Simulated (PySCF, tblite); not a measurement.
# C₅H₁₀N₂: deprotonation, part 3 of 4

tblite 0.8.0 and PySCF 2.14.0. Atoms count from 0.

## Step 20: Single point (C₅H₉N₂−, C=C/C(C)=N\N[CH2-]): B3LYP-D3(BJ)/ma-def2-SVP in toluene

Geometry: GFN2-xTB.

Job settings and geometry (Å):

```
{"job": {"kind": "sp", "xc": "B3LYP", "basis": "ma-def2-SVP", "d3": "d3bj", "grid": 2, "solvent": "toluene"}, "charge": -1, "multiplicity": 1}
C     -2.113327     1.797627    -0.038370
C     -0.903793     1.170921    -0.006248
C     -0.656137    -0.211854    -0.016641
C     -1.817130    -1.175090    -0.009118
N      0.537102    -0.827360    -0.035238
N      1.654449    -0.176602    -0.102800
C      2.909197    -0.719378     0.153209
H     -2.187731     2.875030     0.002320
H     -3.043392     1.258072    -0.102950
H     -0.034533     1.828515     0.045729
H     -1.434110    -2.192127     0.043296
H     -2.425939    -1.076444    -0.913806
H     -2.471926    -0.997900     0.848952
H      1.641412     0.849757    -0.134759
H      3.677526    -0.231246    -0.456549
H      2.911857    -1.801170     0.033855
```

Log:

```text
final grid: 126376 points
cycle   1  E = -305.2144430884  dE = -3.617e-04  |g| = 4.040e-02  |ddm| = 1.398e+00
cycle   2  E = -305.2121759891  dE =  2.267e-03  |g| = 9.259e-02  |ddm| = 3.589e-01
cycle   3  E = -305.2148885092  dE = -2.713e-03  |g| = 1.933e-02  |ddm| = 2.254e-01
cycle   4  E = -305.2149904624  dE = -1.020e-04  |g| = 3.459e-03  |ddm| = 5.263e-02
cycle   5  E = -305.2149928619  dE = -2.399e-06  |g| = 1.498e-03  |ddm| = 8.019e-03
cycle   6  E = -305.2149934618  dE = -5.999e-07  |g| = 3.411e-04  |ddm| = 6.260e-03
cycle   7  E = -305.2149934830  dE = -2.119e-08  |g| = 2.038e-04  |ddm| = 2.079e-03
cycle   8  E = -305.2149934968  dE = -1.378e-08  |g| = 4.384e-05  |ddm| = 1.384e-03
cycle   9  E = -305.2149934975  dE = -7.077e-10  |g| = 1.928e-05  |ddm| = 6.265e-04
converged SCF energy = -305.2149934975
```

Wall time 24 s (1 thread of AMD EPYC, shared host); peak memory 0.76 GiB.

## Step 21: Single point (C₅H₉N₂−, C=C/C(C)=N\N[CH2-]): B3LYP-D3(BJ)/ma-def2-SVP in tetrahydrofuran

Geometry: GFN2-xTB.

Settings changed since step 20:

```diff
@@ -1,2 +1,2 @@
-{"job": {"kind": "sp", "xc": "B3LYP", "basis": "ma-def2-SVP", "d3": "d3bj", "grid": 2, "solvent": "toluene"}, "charge": -1, "multiplicity": 1}
+{"job": {"kind": "sp", "xc": "B3LYP", "basis": "ma-def2-SVP", "d3": "d3bj", "grid": 2, "solvent": "tetrahydrofuran"}, "charge": -1, "multiplicity": 1}
 C     -2.113327     1.797627    -0.038370
```

Log:

```text
final grid: 126376 points
cycle   1  E = -305.2397627779  dE = -1.596e-03  |g| = 5.871e-02  |ddm| = 2.084e+00
cycle   2  E = -305.2366405006  dE =  3.122e-03  |g| = 1.164e-01  |ddm| = 3.646e-01
cycle   3  E = -305.2406779912  dE = -4.037e-03  |g| = 2.591e-02  |ddm| = 2.508e-01
cycle   4  E = -305.2408580443  dE = -1.801e-04  |g| = 3.842e-03  |ddm| = 5.066e-02
cycle   5  E = -305.2408607878  dE = -2.743e-06  |g| = 2.808e-03  |ddm| = 1.497e-02
cycle   6  E = -305.2408628049  dE = -2.017e-06  |g| = 8.937e-04  |ddm| = 1.079e-02
cycle   7  E = -305.2408630097  dE = -2.048e-07  |g| = 4.473e-04  |ddm| = 4.860e-03
cycle   8  E = -305.2408630763  dE = -6.655e-08  |g| = 1.113e-04  |ddm| = 2.273e-03
cycle   9  E = -305.2408630803  dE = -3.982e-09  |g| = 4.121e-05  |ddm| = 9.082e-04
converged SCF energy = -305.2408630803
```

It took 24 s on 1 thread of AMD EPYC, shared host; peak memory 0.76 GiB.

## Step 22: Optimising the geometry with GFN2-xTB

This step treats C5H9N2−, `C=C=C(C)[N-]NC`.

Job settings and geometry (Å):

```
{"job": {"kind": "relax", "xc": "GFN2-xTB", "basis": "xTB"}, "charge": -1, "multiplicity": 1}
C     -2.109700     1.745800    -0.063100
C     -0.913000     1.242300    -0.004800
C     -0.572900    -0.193200     0.035900
C     -1.721000    -1.157500    -0.091600
N      0.576400    -0.708900     0.134800
N      1.695100    -0.023300     0.296300
C      2.929200    -0.721000     0.009000
H     -2.273200     2.826400    -0.064100
H     -3.000500     1.133500    -0.108400
H     -1.323500    -2.181900    -0.041400
H     -2.273400    -1.033500    -1.007900
H     -2.420000    -1.052800     0.759400
H      1.718200     0.983200     0.145400
H      3.734700    -0.330700     0.637600
H      3.221900    -0.628100    -1.031200
H      2.764000    -1.774500     0.278100
```

Log:

```text
step      E/eV     max force
  0    -575.57575    4.189
  1    -575.86863    1.881
  2    -575.97045    0.947
  3    -576.01734    0.433
  4    -576.03224    0.396
  5    -576.04704    0.373
  6    -576.05768    0.281
  7    -576.06893    0.315
  8    -576.08258    0.392
  9    -576.10383    0.415
 10    -576.12769    0.485
 11    -576.15164    0.522
 12    -576.18094    0.582
 13    -576.21360    0.659
 14    -576.24919    0.585
 15    -576.29434    0.589
 16    -576.35250    0.542
 17    -576.41331    0.530
 18    -576.45406    0.499
 19    -576.45771    0.897
 20    -576.52010    0.667
 21    -576.54934    0.365
 22    -576.58039    0.415
 23    -576.60125    0.339
 24    -576.62032    0.345
 25    -576.64320    0.371
 26    -576.66667    0.360
 27    -576.68834    0.379
 28    -576.70384    0.414
 29    -576.70739    0.722
 30    -576.72491    0.345
 31    -576.73496    0.295
 32    -576.75169    0.278
 33    -576.76256    0.312
 34    -576.77747    0.244
 35    -576.78970    0.232
 36    -576.79716    0.194
 37    -576.80017    0.390
 38    -576.80502    0.128
 39    -576.80865    0.135
 40    -576.81111    0.160
 41    -576.81318    0.135
 42    -576.81531    0.120
 43    -576.81727    0.112
 44    -576.81932    0.106
 45    -576.82159    0.109
 46    -576.82451    0.118
 47    -576.82821    0.128
 48    -576.83204    0.144
 49    -576.83545    0.157
 50    -576.83837    0.138
 51    -576.84105    0.123
 52    -576.84388    0.122
 53    -576.84649    0.106
 54    -576.84821    0.085
 55    -576.84926    0.136
 56    -576.85016    0.071
 57    -576.85113    0.066
 58    -576.85204    0.038
 59    -576.85220    0.032
 60    -576.85242    0.031
 61    -576.85259    0.034
 62    -576.85281    0.028
 63    -576.85295    0.025
 64    -576.85306    0.026
 65    -576.85318    0.028
 66    -576.85336    0.031
 67    -576.85366    0.038
 68    -576.85406    0.056
 69    -576.85451    0.065
 70    -576.85501    0.072
 71    -576.85557    0.068
 72    -576.85619    0.057
 73    -576.85672    0.063
 74    -576.85707    0.057
 75    -576.85727    0.037
 76    -576.85743    0.024
 77    -576.85758    0.029
 78    -576.85775    0.039
 79    -576.85794    0.042
 80    -576.85818    0.043
 81    -576.85850    0.051
 82    -576.85889    0.056
 83    -576.85925    0.059
 84    -576.85953    0.047
 85    -576.85976    0.039
 86    -576.86005    0.049
 87    -576.86044    0.076
 88    -576.86086    0.065
 89    -576.86115    0.048
 90    -576.86136    0.041
 91    -576.86161    0.040
 92    -576.86197    0.063
 93    -576.86252    0.083
 94    -576.86318    0.079
 95    -576.86400    0.073
 96    -576.86490    0.079
 97    -576.86630    0.087
 98    -576.86749    0.070
 99    -576.86848    0.068
100    -576.86907    0.069
101    -576.86964    0.055
102    -576.87040    0.049
103    -576.87090    0.063
104    -576.87155    0.055
105    -576.87219    0.065
106    -576.87298    0.074
107    -576.87364    0.108
108    -576.87442    0.084
109    -576.87517    0.081
110    -576.87599    0.070
111    -576.87655    0.087
112    -576.87715    0.082
113    -576.87769    0.044
114    -576.87806    0.060
115    -576.87838    0.038
116    -576.87859    0.038
117    -576.87873    0.028
118    -576.87882    0.029
119    -576.87890    0.027
120    -576.87897    0.023
121    -576.87905    0.019
122    -576.87912    0.025
123    -576.87919    0.021
124    -576.87930    0.028
125    -576.87941    0.032
126    -576.87957    0.034
127    -576.87977    0.042
128    -576.88004    0.043
129    -576.88035    0.041
130    -576.88060    0.025
131    -576.88072    0.016
132    -576.88076    0.023
133    -576.88079    0.012
134    -576.88080    0.008
```

The steps of the relaxation: (not every step is listed)

```tsv
step	energy from step 0 (eV)	largest force (eV/Å)
0	0.0000	4.1886
1	-0.2929	1.8805
2	-0.3947	0.9466
3	-0.4416	0.4328
4	-0.4565	0.3955
5	-0.4713	0.3728
6	-0.4819	0.2809
7	-0.4932	0.3154
8	-0.5068	0.3917
20	-0.9443	0.6666
32	-1.1759	0.2782
44	-1.2436	0.1062
56	-1.2744	0.0714
68	-1.2783	0.0561
80	-1.2824	0.0430
92	-1.2862	0.0627
104	-1.2958	0.0549
116	-1.3028	0.0380
128	-1.3043	0.0429
129	-1.3046	0.0414
130	-1.3048	0.0253
131	-1.3050	0.0163
132	-1.3050	0.0229
133	-1.3050	0.0124
134	-1.3051	0.0083
```

Close pairs (by a distance rule), those that changed most:

```tsv
bond	before (Å)	after (Å)	change (Å)
C1–C2	1.476	1.361	-0.115
N4–N5	1.322	1.432	+0.110
C2–N4	1.264	1.330	+0.067
C0–H8	1.082	1.107	+0.025
C6–H14	1.085	1.102	+0.017
C2–C3	1.505	1.519	+0.014
C3–H10	1.077	1.091	+0.014
C3–H11	1.106	1.093	-0.013
```

The next job starts from the end point, and lists it.

## Step 23: Infrared spectrum with GFN2-xTB

Job settings and geometry (Å):

```
{"job": {"kind": "ir", "xc": "GFN2-xTB", "basis": "xTB"}, "charge": -1, "multiplicity": 1}
C     -1.063729     1.883652    -0.107917
C     -0.805598     0.634021    -0.401436
C     -0.693605    -0.647722     0.042095
C     -1.804457    -1.613531    -0.333523
N      0.357915    -1.242725     0.599134
N      1.400737    -0.359277     1.025316
C      2.374433    -0.148118    -0.035806
H     -0.954279     2.688981    -0.841693
H     -1.440307     2.250481     0.866568
H     -1.478098    -2.629250    -0.116834
H     -2.055999    -1.533010    -1.392464
H     -2.706399    -1.398650     0.245962
H      0.985566     0.556697     1.248368
H      3.169589     0.510486     0.329333
H      1.942138     0.291588    -0.948606
H      2.804431    -1.117970    -0.294438
```

Log:

```text
mode    cm-1     km/mol
  1      48.0      0.44
  2      54.3      8.52
  3     113.8      1.21
  4     135.1      8.67
  5     184.7      2.79
  6     195.1      7.81
  7     287.1     13.47
  8     382.3      5.05
  9     419.1      0.31
 10     496.7     14.17
 11     559.5      7.88
 12     680.6      1.44
 13     812.8     18.24
 14     830.9      5.59
 15     894.8     57.14
 16     942.1     17.07
 17    1003.2      5.97
 18    1013.0     16.74
 19    1050.6     10.69
 20    1062.9     28.70
 21    1132.9     13.90
 22    1185.0     11.43
 23    1230.1     47.89
 24    1364.8     10.51
 25    1379.0      8.69
 26    1392.2     22.64
 27    1432.4    339.95
 28    1484.6      1.19
 29    1497.6      4.21
 30    1501.4      4.33
 31    1506.9      0.02
 32    1531.9     45.29
 33    1847.8     83.57
 34    2640.1    412.34
 35    2831.6     78.86
 36    2848.1    397.91
 37    2919.5    153.40
 38    2940.7    106.45
 39    2971.2     88.07
 40    2974.4     64.50
 41    3011.2     62.53
 42    3111.2     71.21
ZPE 334.364  H(298)-E 360.740  G(298)-E 247.103 kJ/mol  S 381.14 J/(mol K)
```

The strongest bands and the atoms that carry them (share of the mass-weighted mode):

```tsv
cm⁻¹	km/mol	atoms
1432	339.9	C2 32 %, N4 21 %, H7 18 %, H8 14 %
1848	83.6	C1 62 %, C0 24 %, C2 13 %
2640	412.3	H8 88 %
2832	78.9	H14 91 %
2848	397.9	H7 89 %
2920	153.4	H13 92 %
2941	106.5	H11 85 %
2971	88.1	H10 85 %
```

## Step 24: Single point (C5H9N2−, C=C=C(C)[N-]NC): B3LYP-D3(BJ)/ma-def2-SVP

Geometry: GFN2-xTB.

Settings changed since step 23:

```diff
@@ -1,2 +1,2 @@
-{"job": {"kind": "ir", "xc": "GFN2-xTB", "basis": "xTB"}, "charge": -1, "multiplicity": 1}
+{"job": {"kind": "sp", "xc": "B3LYP", "basis": "ma-def2-SVP", "d3": "d3bj", "grid": 2}, "charge": -1, "multiplicity": 1}
 C     -1.063729     1.883652    -0.107917
```

Log:

```text
coarse grid: 13136 points
cycle   1  E = -305.0046168986  dE =  6.839e-01  |g| = 5.733e-01  |ddm| = 5.729e+00
cycle   2  E = -304.7095485885  dE =  2.951e-01  |g| = 1.106e+00  |ddm| = 2.970e+02
cycle   3  E = -305.0964197845  dE = -3.869e-01  |g| = 2.722e-01  |ddm| = 2.957e+02
cycle   4  E = -305.1133681554  dE = -1.695e-02  |g| = 9.297e-02  |ddm| = 8.431e-01
cycle   5  E = -305.1148059351  dE = -1.438e-03  |g| = 6.170e-02  |ddm| = 8.783e-01
cycle   6  E = -305.1157746685  dE = -9.687e-04  |g| = 1.307e-02  |ddm| = 3.549e-01
cycle   7  E = -305.1158130686  dE = -3.840e-05  |g| = 4.856e-03  |ddm| = 1.722e-01
cycle   8  E = -305.1158197686  dE = -6.700e-06  |g| = 9.801e-04  |ddm| = 7.311e-02
final grid: 126376 points
cycle   9  E = -305.1678993226  dE = -3.771e-05  |g| = 5.304e-03  |ddm| = 1.779e-01
cycle  10  E = -305.1678934719  dE =  5.851e-06  |g| = 7.061e-03  |ddm| = 4.210e-02
cycle  11  E = -305.1679061561  dE = -1.268e-05  |g| = 1.904e-03  |ddm| = 2.564e-02
cycle  12  E = -305.1679070892  dE = -9.331e-07  |g| = 2.369e-04  |ddm| = 5.744e-03
cycle  13  E = -305.1679070987  dE = -9.470e-09  |g| = 1.227e-04  |ddm| = 1.514e-03
cycle  14  E = -305.1679071025  dE = -3.859e-09  |g| = 2.978e-05  |ddm| = 7.235e-04
converged SCF energy = -305.1679071025
```

It took 21 s on 1 thread of AMD EPYC, shared host; peak memory 0.65 GiB.

## Step 25: Single point (C₅H₉N₂−, C=C=C(C)[N-]NC): B3LYP-D3(BJ)/ma-def2-SVP in toluene

Geometry: GFN2-xTB.

Settings changed since step 24:

```diff
@@ -1,2 +1,2 @@
-{"job": {"kind": "sp", "xc": "B3LYP", "basis": "ma-def2-SVP", "d3": "d3bj", "grid": 2}, "charge": -1, "multiplicity": 1}
+{"job": {"kind": "sp", "xc": "B3LYP", "basis": "ma-def2-SVP", "d3": "d3bj", "grid": 2, "solvent": "toluene"}, "charge": -1, "multiplicity": 1}
 C     -1.063729     1.883652    -0.107917
```

Log:

```text
final grid: 126376 points
cycle   1  E = -305.2179125501  dE = -5.743e-04  |g| = 4.368e-02  |ddm| = 1.215e+00
cycle   2  E = -305.2164380195  dE =  1.475e-03  |g| = 8.847e-02  |ddm| = 4.029e-01
cycle   3  E = -305.2184338549  dE = -1.996e-03  |g| = 1.099e-02  |ddm| = 2.376e-01
cycle   4  E = -305.2184648926  dE = -3.104e-05  |g| = 2.933e-03  |ddm| = 3.783e-02
cycle   5  E = -305.2184668450  dE = -1.952e-06  |g| = 9.969e-04  |ddm| = 8.112e-03
cycle   6  E = -305.2184671050  dE = -2.600e-07  |g| = 1.659e-04  |ddm| = 4.065e-03
cycle   7  E = -305.2184671107  dE = -5.691e-09  |g| = 1.050e-04  |ddm| = 2.075e-03
cycle   8  E = -305.2184671133  dE = -2.644e-09  |g| = 1.665e-05  |ddm| = 6.637e-04
converged SCF energy = -305.2184671133
```

Wall time 24 s (1 thread of AMD EPYC, shared host); peak memory 0.77 GiB.

## Step 26: Single point (C5H9N2−, C=C=C(C)[N-]NC): B3LYP-D3(BJ)/ma-def2-SVP in tetrahydrofuran

Geometry: GFN2-xTB.

Settings changed since step 25:

```diff
@@ -1,2 +1,2 @@
-{"job": {"kind": "sp", "xc": "B3LYP", "basis": "ma-def2-SVP", "d3": "d3bj", "grid": 2, "solvent": "toluene"}, "charge": -1, "multiplicity": 1}
+{"job": {"kind": "sp", "xc": "B3LYP", "basis": "ma-def2-SVP", "d3": "d3bj", "grid": 2, "solvent": "tetrahydrofuran"}, "charge": -1, "multiplicity": 1}
 C     -1.063729     1.883652    -0.107917
```

Log:

```text
final grid: 126376 points
cycle   1  E = -305.2455577768  dE = -2.009e-03  |g| = 6.622e-02  |ddm| = 1.731e+00
cycle   2  E = -305.2425977304  dE =  2.960e-03  |g| = 1.285e-01  |ddm| = 5.434e-01
cycle   3  E = -305.2467423783  dE = -4.145e-03  |g| = 1.526e-02  |ddm| = 2.948e-01
cycle   4  E = -305.2468014874  dE = -5.911e-05  |g| = 4.081e-03  |ddm| = 5.117e-02
cycle   5  E = -305.2468052283  dE = -3.741e-06  |g| = 1.531e-03  |ddm| = 1.067e-02
cycle   6  E = -305.2468058440  dE = -6.157e-07  |g| = 3.087e-04  |ddm| = 5.781e-03
cycle   7  E = -305.2468058685  dE = -2.454e-08  |g| = 1.572e-04  |ddm| = 2.719e-03
cycle   8  E = -305.2468058743  dE = -5.794e-09  |g| = 2.970e-05  |ddm| = 6.987e-04
converged SCF energy = -305.2468058743
```

Run time: 22 s. Hardware: 1 thread of AMD EPYC, shared host; peak memory 0.77 GiB.

## Step 27: Optimising the geometry with GFN2-xTB

This step treats C5H9N2−, `[CH-]=CC(C)=NNC`.

Job settings and geometry (Å):

```
{"job": {"kind": "relax", "xc": "GFN2-xTB", "basis": "xTB"}, "charge": -1, "multiplicity": 1}
C     -2.109700     1.745800    -0.063100
C     -0.913000     1.242300    -0.004800
C     -0.572900    -0.193200     0.035900
C     -1.721000    -1.157500    -0.091600
N      0.576400    -0.708900     0.134800
N      1.695100    -0.023300     0.296300
C      2.929200    -0.721000     0.009000
H     -2.998100     1.149400    -0.102200
H     -0.052500     1.909500     0.072100
H     -1.323500    -2.181900    -0.041400
H     -2.273400    -1.033500    -1.007900
H     -2.420000    -1.052800     0.759400
H      1.718200     0.983200     0.145400
H      3.734700    -0.330700     0.637600
H      3.221900    -0.628100    -1.031200
H      2.764000    -1.774500     0.278100
```

Log:

```text
step      E/eV     max force
  0    -575.56450    4.063
  1    -575.90644    1.538
  2    -575.98251    0.876
  3    -576.01794    0.496
  4    -576.03468    0.429
  5    -576.04865    0.259
  6    -576.05529    0.200
  7    -576.05780    0.188
  8    -576.06091    0.164
  9    -576.06465    0.221
 10    -576.06818    0.200
 11    -576.07046    0.137
 12    -576.07193    0.091
 13    -576.07322    0.092
 14    -576.07458    0.108
 15    -576.07587    0.090
 16    -576.07690    0.087
 17    -576.07782    0.089
 18    -576.07896    0.087
 19    -576.08039    0.112
 20    -576.08165    0.093
 21    -576.08245    0.075
 22    -576.08302    0.057
 23    -576.08364    0.077
 24    -576.08451    0.083
 25    -576.08555    0.089
 26    -576.08657    0.105
 27    -576.08749    0.094
 28    -576.08845    0.088
 29    -576.08948    0.122
 30    -576.09058    0.146
 31    -576.09185    0.132
 32    -576.09328    0.104
 33    -576.09471    0.096
 34    -576.09587    0.083
 35    -576.09684    0.085
 36    -576.09792    0.096
 37    -576.09908    0.096
 38    -576.10001    0.065
 39    -576.10056    0.056
 40    -576.10088    0.048
 41    -576.10116    0.063
 42    -576.10141    0.043
 43    -576.10164    0.029
 44    -576.10171    0.030
 45    -576.10188    0.028
 46    -576.10199    0.025
 47    -576.10210    0.024
 48    -576.10217    0.021
 49    -576.10226    0.022
 50    -576.10236    0.026
 51    -576.10246    0.027
 52    -576.10254    0.020
 53    -576.10261    0.024
 54    -576.10269    0.025
 55    -576.10277    0.024
 56    -576.10284    0.023
 57    -576.10292    0.026
 58    -576.10301    0.028
 59    -576.10312    0.023
 60    -576.10320    0.021
 61    -576.10327    0.018
 62    -576.10333    0.016
 63    -576.10338    0.015
 64    -576.10343    0.017
 65    -576.10347    0.017
 66    -576.10350    0.016
 67    -576.10353    0.013
 68    -576.10357    0.014
 69    -576.10361    0.016
 70    -576.10366    0.021
 71    -576.10372    0.020
 72    -576.10378    0.018
 73    -576.10383    0.016
 74    -576.10387    0.018
 75    -576.10392    0.017
 76    -576.10398    0.016
 77    -576.10404    0.018
 78    -576.10408    0.017
 79    -576.10413    0.019
 80    -576.10418    0.020
 81    -576.10423    0.017
 82    -576.10428    0.014
 83    -576.10431    0.017
 84    -576.10437    0.023
 85    -576.10445    0.029
 86    -576.10455    0.027
 87    -576.10463    0.022
 88    -576.10467    0.017
 89    -576.10469    0.013
 90    -576.10471    0.010
```

Step by step: (not every step is listed)

```tsv
step	energy from step 0 (eV)	largest force (eV/Å)
0	0.0000	4.0629
1	-0.3419	1.5377
2	-0.4180	0.8758
3	-0.4534	0.4956
4	-0.4702	0.4287
5	-0.4841	0.2590
6	-0.4908	0.1997
7	-0.4933	0.1877
8	-0.4964	0.1639
15	-0.5114	0.0897
22	-0.5185	0.0566
29	-0.5250	0.1217
36	-0.5334	0.0960
43	-0.5371	0.0289
50	-0.5379	0.0264
57	-0.5384	0.0263
64	-0.5389	0.0166
71	-0.5392	0.0198
78	-0.5396	0.0168
85	-0.5400	0.0291
86	-0.5401	0.0275
87	-0.5401	0.0222
88	-0.5402	0.0168
89	-0.5402	0.0132
90	-0.5402	0.0103
```

Close pairs (by a distance rule), those that changed most:

```tsv
bond	before (Å)	after (Å)	change (Å)
N4–N5	1.322	1.405	+0.083
C0–C1	1.300	1.368	+0.069
C0–H7	1.071	1.136	+0.066
C1–C2	1.476	1.436	-0.040
C2–N4	1.264	1.300	+0.036
C6–H14	1.085	1.104	+0.019
C3–H11	1.106	1.091	-0.016
C3–H10	1.077	1.091	+0.013
```

The end geometry stands in the next job.

## Step 28: Infrared spectrum with GFN2-xTB

Job settings and geometry (Å):

```
{"job": {"kind": "ir", "xc": "GFN2-xTB", "basis": "xTB"}, "charge": -1, "multiplicity": 1}
C     -2.006307     1.872531    -0.228641
C     -0.845481     1.195609     0.029422
C     -0.575421    -0.211019     0.125493
C     -1.716167    -1.185818    -0.071392
N      0.549595    -0.824238     0.345636
N      1.714778    -0.092569     0.627869
C      2.857715    -0.662961    -0.047253
H     -2.870925     1.142316    -0.332623
H      0.042272     1.836798     0.167056
H     -1.343376    -2.204832     0.027073
H     -2.161559    -1.059570    -1.058760
H     -2.492878    -1.013204     0.674443
H      1.615010     0.900768     0.397166
H      3.765849    -0.175978     0.318743
H      2.827525    -0.568543    -1.146633
H      2.894847    -1.724754     0.198888
```

Log:

```text
mode    cm-1     km/mol
  1      64.7      8.32
  2      88.6      0.33
  3     135.2      0.59
  4     159.0      8.26
  5     180.4      3.89
  6     269.3     16.27
  7     313.8     10.30
  8     352.9     13.21
  9     402.3      9.34
 10     464.1      5.16
 11     604.7      1.60
 12     680.8      2.00
 13     785.7     87.87
 14     858.2     36.58
 15     933.8      8.98
 16     945.8     60.67
 17    1018.8     13.35
 18    1028.8     20.56
 19    1108.3    113.34
 20    1119.6      6.80
 21    1162.1      4.20
 22    1188.2     15.39
 23    1276.8     51.66
 24    1338.2     17.74
 25    1370.1      0.14
 26    1384.7     52.29
 27    1396.3     32.99
 28    1450.4      9.61
 29    1481.7      5.95
 30    1491.6      0.04
 31    1496.8      5.79
 32    1504.8      2.40
 33    1595.0    164.56
 34    2463.3    818.75
 35    2781.9    250.66
 36    2798.2    155.40
 37    2949.2    121.79
 38    2974.9     70.46
 39    2988.9     61.95
 40    2995.6     36.77
 41    3001.3     78.57
 42    3182.7     53.30
ZPE 333.682  H(298)-E 359.284  G(298)-E 247.494 kJ/mol  S 374.95 J/(mol K)
```

The strongest bands and the atoms that carry them (share of the mass-weighted mode):

```tsv
cm⁻¹	km/mol	atoms
786	87.9	H12 34 %, N5 19 %, N4 12 %, C1 10 %
1108	113.3	N5 36 %, C6 22 %, H13 10 %
1595	164.6	C2 55 %, N4 36 %
2463	818.8	H7 93 %
2782	250.7	H8 93 %
2798	155.4	H14 92 %
2949	121.8	H13 93 %
3001	78.6	H9 86 %
```

(Continued in part 4 of 4.)
